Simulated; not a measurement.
# CH6Ge: molecular dynamics

Aim: follow the molecule's vibrations and see whether its bonds hold. The start is relaxed first. Runs: 40 steps of 2.5 fs under a Langevin thermostat at 50 K; 150 steps of 0.25 fs under a Nosé-Hoover thermostat at 500 K. SMILES of the start: [CH3][GeH3].

All numbers below are computed with an electronic-structure code (RKS B3LYP-D4/def2-SVP).

### Step 1. The system as given

Bond lengths: Ge1–C2 1.960 Å, C2–H3 1.110 Å, C2–H4 1.110 Å, C2–H5 1.110 Å, Ge1–H6 1.550 Å, Ge1–H7 1.549 Å, Ge1–H8 1.549 Å. Angles: Ge1–C2–H3 109.5°, Ge1–C2–H4 109.5°, Ge1–C2–H5 109.5°, H3–C2–H4 109.4°, H3–C2–H5 109.4°, H4–C2–H5 109.4°, C2–Ge1–H6 109.5°, C2–Ge1–H7 109.5°, C2–Ge1–H8 109.5°, H6–Ge1–H7 109.5°, H6–Ge1–H8 109.5°, H7–Ge1–H8 109.5°.

As a file:

```xyz
8

Ge    0.0000    0.0000    0.0000
C     0.0000    0.0000    1.9600
H    -0.9996   -0.3092    2.3305
H     0.7676   -0.7111    2.3305
H     0.2320    1.0203    2.3305
H     1.4616    0.0000   -0.5162
H    -0.7300    1.2648   -0.5162
H    -0.7300   -1.2648   -0.5162
```

### Step 2. Preparing the start

The input, input.yaml:

```yaml
crystal:
  periodic: [false, false, false]
  atoms:
    - { symbol: Ge, position_ang: [0.0, 0.0, 0.0] }
    - { symbol: C, position_ang: [0.0, 0.0, 1.96] }
    - { symbol: H, position_ang: [-0.9996, -0.3092, 2.3305] }
    - { symbol: H, position_ang: [0.7676, -0.7111, 2.3305] }
    - { symbol: H, position_ang: [0.232, 1.0203, 2.3305] }
    - { symbol: H, position_ang: [1.4616, 0.0, -0.5162] }
    - { symbol: H, position_ang: [-0.73, 1.2648, -0.5162] }
    - { symbol: H, position_ang: [-0.73, -1.2648, -0.5162] }
basis:
  gaussian: { orbitals: def2-SVP }
hamiltonian:
  xc: b3lyp
  dispersion: d4
relax:
  f_tol: 0.02
  max_steps: 40
```

The run is started by

```console
dft run input.yaml --threads 1 --pin off --max-ram 2048MiB --backend cpu --events-out ev --progress --plain --runs-dir out
```

What it wrote, cut to the lines that bear on the results:

```text
Warning: RAYON_NUM_THREADS=1 ignored (pool sized by the plan → 1); use --threads N
[...]
Functional definition: B3LYP
[...]
832 factors; integrals over basis functions are off by at most 4.7e-4 eV
[...]
mean field -57646.45357473 eV, -2118.4680947015 hartree, gradient 2.6e-5 eV, S^2 0.000000; 0 other end points of the search recorded, 0 dependent functions left out
[...]
reference -57646.45380490 eV, -2118.4681031604 hartree; 22, 22 occupied and 54, 54 virtual orbitals, 832 factors
relax step   1: F+E_penalty+E_count = -57646.61907861 eV  Δ(F+E_penalty+E_count) = +0.000e0 eV  max|allowed force component| = 3.476e-1 eV/Å  Δτ_max = 0.0000 Å  (22 SCF iters, accepted)
[...]
relax step   3: F+E_penalty+E_count = -57646.63537864 eV  Δ(F+E_penalty+E_count) = -2.853e-3 eV  max|allowed force component| = 2.805e-2 eV/Å  Δτ_max = 0.0236 Å  (22 SCF iters, accepted)
[...]
relax step   5: F+E_penalty+E_count = -57646.63875865 eV  Δ(F+E_penalty+E_count) = +4.722e-4 eV  max|allowed force component| = 1.712e-1 eV/Å  Δτ_max = 0.0988 Å  (22 SCF iters, rejected (line search))
[...]
relax step   7: F+E_penalty+E_count = -57646.64012201 eV  Δ(F+E_penalty+E_count) = +1.815e-4 eV  max|allowed force component| = 5.232e-2 eV/Å  Δτ_max = 0.0073 Å  (20 SCF iters, rejected (line search))
[...]
relax step   8: F+E_penalty+E_count = -57646.64036991 eV  Δ(F+E_penalty+E_count) = -6.640e-5 eV  max|allowed force component| = 7.992e-3 eV/Å  Δτ_max = 0.0035 Å  (18 SCF iters, accepted)
[...]
relax step   9: F+E_penalty+E_count = -57646.64047612 eV  Δ(F+E_penalty+E_count) = -1.062e-4 eV  max|allowed force component| = 8.982e-3 eV/Å  Δτ_max = 0.0222 Å  (21 SCF iters, accepted)
832 factors; integrals over basis functions are off by at most 4.6e-4 eV
[...]
mean field -57646.47547330 eV, -2118.4688994594 hartree, gradient 4.7e-5 eV, S^2 0.000000; 1 other end points of the search recorded, 0 dependent functions left out
[...]
reference -57646.47570383 eV, -2118.4689079311 hartree; 22, 22 occupied and 54, 54 virtual orbitals, 832 factors
Total energy: -57646.64070664 eV, -2118.4749716727 hartree
Atom 0 at     0.000316     0.000001     0.000163 Å, force    -0.000002    -0.000005    -0.000473 eV/Å
Atom 1 at     0.000071     0.000001     1.966783 Å, force    -0.000006    -0.000001     0.007422 eV/Å
Atom 2 at    -1.026893    -0.102674     2.348789 Å, force     0.008982     0.000825    -0.001705 eV/Å
Atom 3 at     0.602398    -0.838000     2.348992 Å, force    -0.005204     0.007361    -0.001712 eV/Å
Atom 4 at     0.424568     0.940673     2.348967 Å, force    -0.003778    -0.008191    -0.001719 eV/Å
Atom 5 at     1.441244     0.145535    -0.536750 Å, force    -0.000980    -0.000133    -0.000608 eV/Å
Atom 6 at    -0.846099     1.175048    -0.537033 Å, force     0.000633    -0.000736    -0.000607 eV/Å
Atom 7 at    -0.594006    -1.320584    -0.537010 Å, force     0.000354     0.000880    -0.000598 eV/Å
Dipole moment:    -0.000017     0.000001     0.149109 e Å
```

Wall time 16 s (1 thread of Intel Xeon Platinum 8488C (Sapphire Rapids), shared host); peak memory 0.17 GiB.

Relaxation path:

```csv
step,energy from step 1 (eV),largest force component (eV/Å)
1,0.0000,0.3476
2,-0.0134,0.0997
3,-0.0163,0.0280
4,-0.0202,0.0109
5x,-0.0197,0.1712
6,-0.0212,0.0223
7x,-0.0210,0.0523
8,-0.0213,0.0080
9,-0.0214,0.0090
```

Step 1 is the start. 2 steps were tried and not accepted (5, 7; marked x where the table lists them).

After: Bond lengths: Ge1–C2 1.967 Å, C2–H3 1.101 Å, C2–H4 1.101 Å, C2–H5 1.101 Å, Ge1–H6 1.545 Å, Ge1–H7 1.545 Å, Ge1–H8 1.545 Å. Angles: Ge1–C2–H3 110.3°, Ge1–C2–H4 110.3°, Ge1–C2–H5 110.3°, H3–C2–H4 108.6°, H3–C2–H5 108.6°, H4–C2–H5 108.6°, C2–Ge1–H6 110.3°, C2–Ge1–H7 110.3°, C2–Ge1–H8 110.3°, H6–Ge1–H7 108.6°, H6–Ge1–H8 108.6°, H7–Ge1–H8 108.6°.

### Step 3. Run 1

40 steps of 2.5 fs under a Langevin thermostat at 50 K, from the relaxed start.

The input, input.yaml:

```yaml
crystal:
  periodic: [false, false, false]
  atoms:
    - { symbol: Ge, position_ang: [0.000316, 1.0e-06, 0.000163] }
    - { symbol: C, position_ang: [7.1e-05, 1.0e-06, 1.966783] }
    - { symbol: H, position_ang: [-1.026893, -0.102674, 2.348789] }
    - { symbol: H, position_ang: [0.602398, -0.838, 2.348992] }
    - { symbol: H, position_ang: [0.424568, 0.940673, 2.348967] }
    - { symbol: H, position_ang: [1.441244, 0.145535, -0.53675] }
    - { symbol: H, position_ang: [-0.846099, 1.175048, -0.537033] }
    - { symbol: H, position_ang: [-0.594006, -1.320584, -0.53701] }
basis:
  gaussian: { orbitals: def2-SVP }
hamiltonian:
  xc: b3lyp
  dispersion: d4
md:
  timestep: 2.5
  n_steps: 40
  ensemble: nvt_langevin
  temperature: 50.0
  initial_velocities: maxwell_boltzmann
  seed: 474289
  friction: 0.02
```

The run is started by

```console
dft run input.yaml --threads 1 --pin off --max-ram 2048MiB --backend cpu --events-out ev --progress --plain --runs-dir out
```

What it wrote, cut to the lines that bear on the results:

```text
Warning: RAYON_NUM_THREADS=1 ignored (pool sized by the plan → 1); use --threads N
[...]
[... 1 set-up line as earlier in the session ...]
[...]
832 factors; integrals over basis functions are off by at most 4.6e-4 eV
[...]
mean field -57646.47548042 eV, -2118.4688997209 hartree, gradient 3.3e-5 eV, S^2 0.000000; 0 other end points of the search recorded, 0 dependent functions left out
[...]
reference -57646.47571005 eV, -2118.4689081597 hartree; 22, 22 occupied and 54, 54 virtual orbitals, 832 factors
md step     0: t =     0.00 fs  T =    43.8 K  F+E_penalty+E_count = -57646.64048323 eV  E_kin = 0.045241 eV  (22 SCF iters)
[...]
md step    10: t =    25.00 fs  T =    36.9 K  F+E_penalty+E_count = -57646.60918133 eV  E_kin = 0.038148 eV  (22 SCF iters, 3 dispersion substeps)
[...]
md step    20: t =    50.00 fs  T =    49.9 K  F+E_penalty+E_count = -57646.58714916 eV  E_kin = 0.051612 eV  (23 SCF iters, 3 dispersion substeps)
[...]
md step    40: t =   100.00 fs  T =    51.3 K  F+E_penalty+E_count = -57646.59127384 eV  E_kin = 0.053082 eV  (23 SCF iters, 3 dispersion substeps)
Total energy: -57646.59150436 eV, -2118.4731635221 hartree
Atom 0 at    -0.013701    -0.073464    -0.017330 Å, force     0.032414    -0.515111     0.419574 eV/Å
Atom 1 at    -0.016402    -0.101882     1.980053 Å, force    -0.501578    -0.223915    -0.790739 eV/Å
Atom 2 at    -1.014052    -0.357519     2.372033 Å, force     0.012860     0.010314    -0.121618 eV/Å
Atom 3 at     0.704759    -0.804737     2.403332 Å, force     0.279303    -0.022567     0.005065 eV/Å
Atom 4 at     0.205715     0.921411     2.257421 Å, force     0.248774     0.456418     0.461940 eV/Å
Atom 5 at     1.303669     0.467619    -0.572632 Å, force     0.297840     0.108081     0.022190 eV/Å
Atom 6 at    -1.118606     0.836464    -0.535755 Å, force    -0.328655     0.227571    -0.048368 eV/Å
Atom 7 at    -0.216632    -1.476865    -0.628994 Å, force    -0.040957    -0.040792     0.051957 eV/Å
Dipole moment:    -0.003964     0.011071     0.155182 e Å
```

Wall time 71 s (1 thread of Intel Xeon Platinum 8488C (Sapphire Rapids), shared host); peak memory 0.16 GiB.

### Step 4. What the atoms did

One step in 3; energies are changes from step 0:

```csv
time (fs),T (K),potential energy change (meV/atom)
0.0,44,0.0
7.5,17,7.5
15.0,36,2.8
22.5,30,5.4
30.0,39,4.3
37.5,40,5.4
45.0,31,8.7
52.5,70,2.4
60.0,34,9.9
67.5,68,4.8
75.0,42,7.7
82.5,55,5.1
90.0,43,5.5
97.5,51,6.9
100.0,51,6.2
```

time (fs), T (K) and a bar:
```
      0.0         44 ###############
      5.0         31 ########
      7.5         17 
     12.5         26 #####
     17.5         33 #########
     22.5         30 ########
     25.0         37 ###########
     30.0         39 #############
     35.0         39 ############
     40.0         30 #######
     42.5         46 ################
     47.5         56 ######################
     52.5         70 ##############################
     57.5         54 #####################
     60.0         34 ##########
     65.0         67 ############################
     70.0         51 ###################
     75.0         42 ##############
     77.5         32 #########
     82.5         55 ######################
     87.5         52 ####################
     92.5         32 ########
     95.0         46 #################
    100.0         51 ###################
```

### Step 5. Snapshots as a file

Positions (Å) and forces (eV/Å):

```xyz
8
time_fs=12.5 T=26 dE=0.0490
Ge   -0.004   -0.005    0.002   -0.056   -0.297   -0.598
C    -0.009   -0.004    1.938    0.943    1.242    0.291
H    -1.010   -0.122    2.313   -0.797    0.042    0.328
H     0.595   -0.815    2.333    0.327   -0.359    0.124
H     0.430    0.973    2.307   -0.472   -0.843   -0.216
H     1.443    0.116   -0.539   -0.118    0.104    0.011
H    -0.913    1.113   -0.554    0.122    0.098    0.013
H    -0.591   -1.335   -0.540    0.051    0.013    0.047
8
time_fs=25.0 T=37 dE=0.0313
Ge   -0.012   -0.017    0.002    0.049    0.324   -0.289
C    -0.011   -0.006    1.955   -0.646   -0.370    0.241
H    -1.068   -0.121    2.304    0.587   -0.146   -0.098
H     0.630   -0.798    2.383   -0.215    0.095   -0.067
H     0.327    0.959    2.322    0.264    0.414    0.128
H     1.380    0.242   -0.606    0.153   -0.105    0.080
H    -0.879    1.155   -0.516   -0.121   -0.080    0.041
H    -0.553   -1.343   -0.551   -0.071   -0.131   -0.035
8
time_fs=37.5 T=40 dE=0.0435
Ge   -0.011   -0.020   -0.004   -0.158   -0.101    0.669
C    -0.037    0.001    1.985    0.070   -1.293   -0.250
H    -1.052   -0.232    2.353    0.071    0.282   -0.068
H     0.629   -0.775    2.426   -0.114    0.303   -0.266
H     0.298    0.971    2.322    0.051    0.606    0.302
H     1.405    0.252   -0.518    0.158    0.055   -0.117
H    -0.971    1.096   -0.415   -0.098    0.209   -0.276
H    -0.525   -1.353   -0.581    0.020   -0.062    0.006
8
time_fs=50.0 T=50 dE=0.0533
Ge   -0.015   -0.030    0.000    0.045    0.204   -0.006
C    -0.040   -0.022    1.967    0.308    1.841   -0.321
H    -1.029   -0.193    2.348   -0.859   -0.399    0.271
H     0.652   -0.740    2.360    0.589   -0.678    0.433
H     0.243    1.008    2.344   -0.039   -0.850   -0.394
H     1.413    0.306   -0.494   -0.070   -0.018   -0.008
H    -0.993    1.047   -0.528    0.037   -0.024   -0.017
H    -0.432   -1.389   -0.593   -0.011   -0.076    0.042
8
time_fs=62.5 T=55 dE=0.0506
Ge   -0.019   -0.041    0.001    0.296   -0.050   -0.928
C    -0.035   -0.038    1.935   -0.150   -0.486    0.482
H    -1.045   -0.290    2.303    0.092    0.144    0.011
H     0.668   -0.766    2.379   -0.063   -0.015   -0.283
H     0.261    0.937    2.297   -0.002    0.629    0.306
H     1.398    0.334   -0.556   -0.264   -0.106    0.178
H    -1.005    0.998   -0.642    0.137   -0.331    0.298
H    -0.348   -1.483   -0.483   -0.047    0.214   -0.063
8
time_fs=75.0 T=42 dE=0.0616
Ge   -0.015   -0.056   -0.010   -0.260   -0.097   -0.105
C    -0.035   -0.046    1.949   -0.175   -1.448    0.032
H    -1.048   -0.336    2.297    0.258    0.050   -0.068
H     0.676   -0.860    2.264   -0.399    0.693    0.040
H     0.215    0.901    2.404    0.337    0.559    0.201
H     1.404    0.325   -0.508   -0.223    0.048   -0.097
H    -1.150    0.858   -0.562    0.322    0.008   -0.025
H    -0.362   -1.503   -0.476    0.139    0.187    0.022
8
time_fs=87.5 T=52 dE=0.0441
Ge   -0.015   -0.069   -0.016   -0.345   -0.061    0.297
C    -0.038   -0.085    1.971    0.286    1.114   -0.172
H    -1.021   -0.376    2.342   -0.282   -0.087    0.076
H     0.701   -0.790    2.330    0.354   -0.550    0.158
H     0.243    0.902    2.427   -0.303   -0.479   -0.452
H     1.306    0.408   -0.600    0.439    0.097   -0.002
H    -1.088    0.875   -0.605   -0.090   -0.073    0.094
H    -0.256   -1.510   -0.523   -0.059    0.040    0.001
8
time_fs=100.0 T=51 dE=0.0492
Ge   -0.014   -0.073   -0.017    0.032   -0.515    0.420
C    -0.016   -0.102    1.980   -0.502   -0.224   -0.791
H    -1.014   -0.357    2.372    0.013    0.010   -0.122
H     0.705   -0.805    2.403    0.279   -0.023    0.005
H     0.206    0.921    2.257    0.249    0.456    0.462
H     1.304    0.468   -0.573    0.298    0.108    0.022
H    -1.119    0.837   -0.536   -0.329    0.228   -0.048
H    -0.217   -1.477   -0.629   -0.041   -0.041    0.052
```

On run 1: Against a set 50 K the second half averages 51 K with a spread of 10 K. A step of 2.5 fs is long for atoms as light as 1 u, and this run prints no conserved energy by which to check it. The bonds all hold.

[end of part 1 of 2]
